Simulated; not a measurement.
# BeCr: magnetic states, part 2 of 2

Aim, for BeCr: relax the cell, then find which magnetic order is lowest.

DFT PBE, scalar-relativistic, plane waves, PAW. The steps go on from the part before.

### 4 Magnetic start: large parallel starting moments

Contents of input.yaml:

```yaml
crystal:
  lattice:
    - [1.7416404814, 1.7416404814, 3.4680521924]
    - [1.7416404814, 3.4680521924, 1.7416404814]
    - [3.4680521924, 1.7416404814, 1.7416404814]
  atoms:
    - { symbol: Cr, position: [0.0, 0.0, 0.0], spin: 4.5 }
    - { symbol: Be, position: [0.5, 0.5, 0.5] }
basis:
  ecutwfc: 420
kpoints:
  mp_grid: { grid: [21, 21, 21] }
hamiltonian:
  xc: pbe
scf:
  occupations: { method: gaussian, width: 0.1 }
  lower_state_search: "off"
output:
  forces: true
  stress: true
  eigenvalues: true
  populations: true
magnetization:
  spin_polarized: true
```

Started as:

```console
$ dft run input.yaml --threads 2 --pin off --max-ram 4096MiB --backend cpu --events-out ev --progress --plain --runs-dir out
```

Log, cut to the lines that bear on the results:

```text
Warning: RAYON_NUM_THREADS=2 ignored (pool sized by the plan → 2); use --threads N
[...]
Pseudopotentials: kind: paw
Pseudopotential: Cr, paw, valence charge 14, recommended cutoff 420 eV (normal), Cr.paw
Pseudopotential: Be, paw, valence charge 2, recommended cutoff 420 eV (normal), Be.paw
Functional definition: PBE
[...]
Crystal: 2 atoms, lattice volume = 20.718 Å³
Basis set: ecut = 420 eV, 391 PW (Γ), FFT grids on a1−a3, a2−a3, a3, exchange–correlation on 36×36×60 points (8 copies of the dense FFT grid, shifted against one another)
Bands: 15, of which v1, the nominal top of the filled ones, is band 8 counted from 1 (7 counted from 0)
Symmetry: 12 space group operations
Space group: R-3m (ITA 166), of the structure as read, at distance tolerance 2.7e-5 Å
Magnetic group: BNS 166.97 (UNI 1327), of the structure as read, at distance tolerance 2.7e-5 Å
k-points: 891 of 9261
[...]
Starting moments: Σ|m| = 4.5 μB on 1 of 2 sites
[...]
WARN: the starting moments were not kept: the SCF closed with an absolute magnetisation of 2.0e-6 μB, where they sum to 4.5 μB in size (1 site). That is at most 0.1 of that sum. Measured as dr2_m measures the in/out step, that magnetisation stands 1.2e-12 eV from none, at or under the [...]
Absolute magnetization: 0.0000 μB (∫|ρ↑−ρ↓|, with the PAW one-centre terms)
Spin contamination: 0.0000 ħ² per cell (⟨S²⟩ above its minimum at these occupations)
Per-site moments (μB) at R_I (Å): [(1.141248464869937e-6, 1.0071248780735755), (2.2694632543806166e-7, 1.0071248780735755)]
Free energy (F): -3469.971009 eV
[...]
E sigma→0 (E₀):  -3469.966422 eV
Entropy (-TS):   -0.009174 eV (-4.587 meV/atom)
Fermi energy:    13.489677 eV
[...]
--- Forces (eV/Å), atoms counted from 1 ---
  atom   1  Cr     0.00000000    -0.00000000    -0.00000000
  atom   2  Be     0.00000000    -0.00000000     0.00000000
[...]
--- Stress (GPa, compression-positive) ---
        0.022911      -0.000718      -0.000718
       -0.000718       0.022911      -0.000718
       -0.000718      -0.000718       0.022911
  P = ⅓ Tr σ = 0.0229 GPa (0.229 kbar)
--- Band table (eV; the first three rows and the last of 1782) ---
  k-point 0 ↑: bands = ["-57.9798", "-29.4215", "-28.7071", "-28.7071", "4.6171", "10.1339", "11.7737", "13.3702", "13.3702", "15.2530", "15.2530", "19.6511", "28.4514", "28.4514", "33.4869"]
[...]
--- Löwdin populations: 2 sites ---
  site symbol       q [e]    m [muB]
     0     Cr     14.4976     0.0000
     1     Be      0.9194     0.0000
  spilling = 0.036437 (of n_electrons = 16.000000)
```

It took 64 s on 2 threads of Arm Neoverse N1, shared host; peak memory 0.67 GiB.

Result: -1734.9832 eV/atom at zero smearing, pressure 0.02 GPa and no gap on the mesh. The moments have vanished. The log warns that the starting moments were lost.

### 5 Start: ferromagnetic, doubled cell

Contents of input.yaml:

```yaml
crystal:
  lattice:
    - [1.7416404814, 1.7416404814, 3.4680521924]
    - [1.7416404814, 3.4680521924, 1.7416404814]
    - [6.9361043848, 3.4832809628, 3.4832809628]
  atoms:
    - { symbol: Cr, position: [0.0, 1.0, 1.0], spin: 3.0 }
    - { symbol: Be, position: [0.5, 0.5, 0.25] }
    - { symbol: Cr, position: [0.0, 1.0, 0.5], spin: 3.0 }
    - { symbol: Be, position: [0.5, 0.5, 0.75] }
basis:
  ecutwfc: 420
kpoints:
  mp_grid: { grid: [20, 20, 10] }
hamiltonian:
  xc: pbe
scf:
  occupations: { method: gaussian, width: 0.1 }
  lower_state_search: "off"
output:
  forces: true
  stress: true
  eigenvalues: true
  populations: true
magnetization:
  spin_polarized: true
```

Started as:

```console
$ dft run input.yaml --threads 2 --pin off --max-ram 4096MiB --backend cpu --events-out ev --progress --plain --runs-dir out
```

Log, cut to the lines that bear on the results:

```text
Warning: RAYON_NUM_THREADS=2 ignored (pool sized by the plan → 2); use --threads N
[...]
[... 4 set-up lines as earlier in the session ...]
[...]
Crystal: 4 atoms, lattice volume = 41.437 Å³
Basis set: ecut = 420 eV, 803 PW (Γ), FFT grids on a1−a2, a2, −a1−a2+a3, exchange–correlation on 36×60×60 points (8 copies of the dense FFT grid, shifted against one another)
Bands: 23, of which v1, the nominal top of the filled ones, is band 16 counted from 1 (15 counted from 0)
Symmetry: 8 space group operations
Space group: R-3m (ITA 166), of the structure as read, at distance tolerance 3.5e-5 Å
Magnetic group: BNS 166.97 (UNI 1327), of the structure as read, at distance tolerance 3.5e-5 Å
k-points: 1062 of 4000
[...]
Starting moments: Σ|m| = 6 μB on 2 of 4 sites
[...]
WARN: the starting moments were not kept: the SCF closed with an absolute magnetisation of 7.0e-6 μB, where they sum to 6 μB in size (2 sites). That is at most 0.1 of that sum. Measured as dr2_m measures the in/out step, that magnetisation stands 1.1e-11 eV from none, at or under the [...]
Per-site moments (μB) at R_I (Å): [(-1.915501007841557e-6, 1.0071248780735753), (6.586836826884596e-7, 1.007124878073575), (-1.9155010078093333e-6, 1.0071248780735753), (6.586836826915411e-7, 1.007124878073575)]
Free energy (F): -6939.942003 eV
[...]
E sigma→0 (E₀):  -6939.933029 eV
Entropy (-TS):   -0.017948 eV (-4.487 meV/atom)
Fermi energy:    13.492956 eV
[...]
--- Forces (eV/Å), atoms counted from 1 ---
  atom   1  Cr    -0.00000000    -0.00000000    -0.00000000
  atom   2  Be     0.00000000     0.00000000     0.00000000
  atom   3  Cr    -0.00000000    -0.00000000    -0.00000000
  atom   4  Be     0.00000000     0.00000000     0.00000000
[...]
--- Stress (GPa, compression-positive) ---
        0.029448       0.007041       0.007041
        0.007041       0.029452       0.007037
        0.007041       0.007037       0.029452
  P = ⅓ Tr σ = 0.0295 GPa (0.295 kbar)
--- Band table (eV; the first three rows and the last of 2124) ---
[... band rows left out ...]
[...]
--- Löwdin populations: 4 sites ---
  site symbol       q [e]    m [muB]
     0     Cr     14.4980    -0.0000
     1     Be      0.9195     0.0000
     2     Cr     14.4980    -0.0000
     3     Be      0.9195     0.0000
  spilling = 0.036409 (of n_electrons = 32.000000)
```

Run time: 3.8 min. Hardware: 2 threads of Arm Neoverse N1, shared host; peak memory 1.5 GiB.

Read-out: -1734.9833 eV/atom at zero smearing, pressure 0.03 GPa and no gap on the mesh. The moments have vanished. The log warns that the starting moments were lost.

### 6 Magnetic start: antiferromagnetic, doubled cell, propagation vector (0, 0, 1/2)

input.yaml: that of step 5 with these lines changed.

```diff
@@ -8,3 +8,3 @@
     - { symbol: Be, position: [0.5, 0.5, 0.25] }
-    - { symbol: Cr, position: [0.0, 1.0, 0.5], spin: 3.0 }
+    - { symbol: Cr, position: [0.0, 1.0, 0.5], spin: -3.0 }
     - { symbol: Be, position: [0.5, 0.5, 0.75] }
```

Started as:

```console
$ dft run input.yaml --threads 2 --pin off --max-ram 4096MiB --backend cpu --events-out ev --progress --plain --runs-dir out
```

Log, cut to the lines that bear on the results:

```text
Warning: RAYON_NUM_THREADS=2 ignored (pool sized by the plan → 2); use --threads N
[...]
[... 4 set-up lines as earlier in the session ...]
[...]
Crystal: 4 atoms, lattice volume = 41.437 Å³
Basis set: ecut = 420 eV, 803 PW (Γ), FFT grids on a1−a2, a2, −a1−a2+a3, exchange–correlation on 36×60×60 points (8 copies of the dense FFT grid, shifted against one another)
Bands: 23, of which v1, the nominal top of the filled ones, is band 16 counted from 1 (15 counted from 0)
Symmetry: 4 space group operations
Space group: C2/m (ITA 12), of the structure as read, at distance tolerance 3.5e-5 Å
Magnetic group: BNS 12.63 (UNI 70), of the structure as read, at distance tolerance 3.5e-5 Å
k-points: 1062 of 4000
[...]
Starting moments: Σ|m| = 6 μB on 2 of 4 sites
[...]
WARN: the starting moments were not kept: the SCF closed with an absolute magnetisation of 2.1e-6 μB, where they sum to 6 μB in size (2 sites). That is at most 0.1 of that sum. Measured as dr2_m measures the in/out step, that magnetisation stands 1.0e-12 eV from none, at or under the [...]
Per-site moments (μB) at R_I (Å): [(-1.6284731846688257e-7, 1.0071248780735753), (-1.5471121047283535e-18, 1.007124878073575), (1.6284731846688257e-7, 1.0071248780735753), (1.5471889941147526e-18, 1.007124878073575)]
Free energy (F): -6939.942003 eV
[...]
E sigma→0 (E₀):  -6939.933029 eV
Entropy (-TS):   -0.017948 eV (-4.487 meV/atom)
Fermi energy:    13.492957 eV
[...]
--- Forces (eV/Å), atoms counted from 1 ---
  atom   1  Cr    -0.00000000    -0.00000000    -0.00000000
  atom   2  Be     0.00000000    -0.00000000    -0.00000000
  atom   3  Cr    -0.00000000    -0.00000000    -0.00000000
  atom   4  Be    -0.00000000     0.00000000     0.00000000
[...]
--- Stress (GPa, compression-positive) ---
        0.029460       0.007044       0.007044
        0.007044       0.029463       0.007039
        0.007044       0.007039       0.029463
  P = ⅓ Tr σ = 0.0295 GPa (0.295 kbar)
--- Band table (eV; the first three rows and the last of 2124) ---
[... band rows left out ...]
[...]
--- Löwdin populations: 4 sites ---
  site symbol       q [e]    m [muB]
     0     Cr     14.4980    -0.0000
     1     Be      0.9195    -0.0000
     2     Cr     14.4980     0.0000
     3     Be      0.9195    -0.0000
  spilling = 0.036409 (of n_electrons = 32.000000)
```

Wall time 2.2 min (2 threads of Arm Neoverse N1, shared host); peak memory 1.3 GiB.

Result: -1734.9833 eV/atom at zero smearing, pressure 0.03 GPa and no gap on the mesh. The moments have vanished. The log warns that the starting moments were lost.

### 7 The magnetic starts in order of energy

All runs keep the base geometry. A propagation vector, in units of the reciprocal vectors, doubles the cell. Where the doubled cell's mesh is not equivalent to the base mesh, its energy counts from a parallel run in the same cell. Energies are extrapolated to zero smearing. Site moments are spin moments in atom-centred spheres that scale with the neighbour distance.

```
                                                          start                    ends  energy above the lowest (meV/atom)  site moments (μB)  gap on the mesh (eV)  pressure (GPa)  CPU time
                                                        no spin  non-magnetic (imposed)                                0.00               none                 metal             0.0   2.1 min
                                large parallel starting moments            non-magnetic                                0.00     none over 0.05                 metal             0.0   2.1 min
antiferromagnetic, doubled cell, propagation vector (0, 0, 1/2)            non-magnetic                                0.00     none over 0.05                 metal             0.0   4.4 min
```

### 8 Results

What follows sums up all 2 parts. Changes of volume or cell count from the first structure of part 1.

```
                                                               quantity                                                                        value
                                            relaxed cell (conventional)  a = 2.442 Å, b = 2.442 Å, c = 12.040 Å, α = 90.00°, β = 90.00°, γ = 120.00°
                                                   space group (0.01 Å)                                                               R-3m (No. 166)
                                                                 volume                                                                10.36 Å³/atom
formation energy (elements from runs with the same settings, not shown)                                                                +0.27 eV/atom
                                                         magnetic state                                    non-magnetic from all starts in the table
```

In words: Relaxation raised the volume by 3.6 %. All starts in the table end without moments: as far as tried, the cell is non-magnetic at this level.
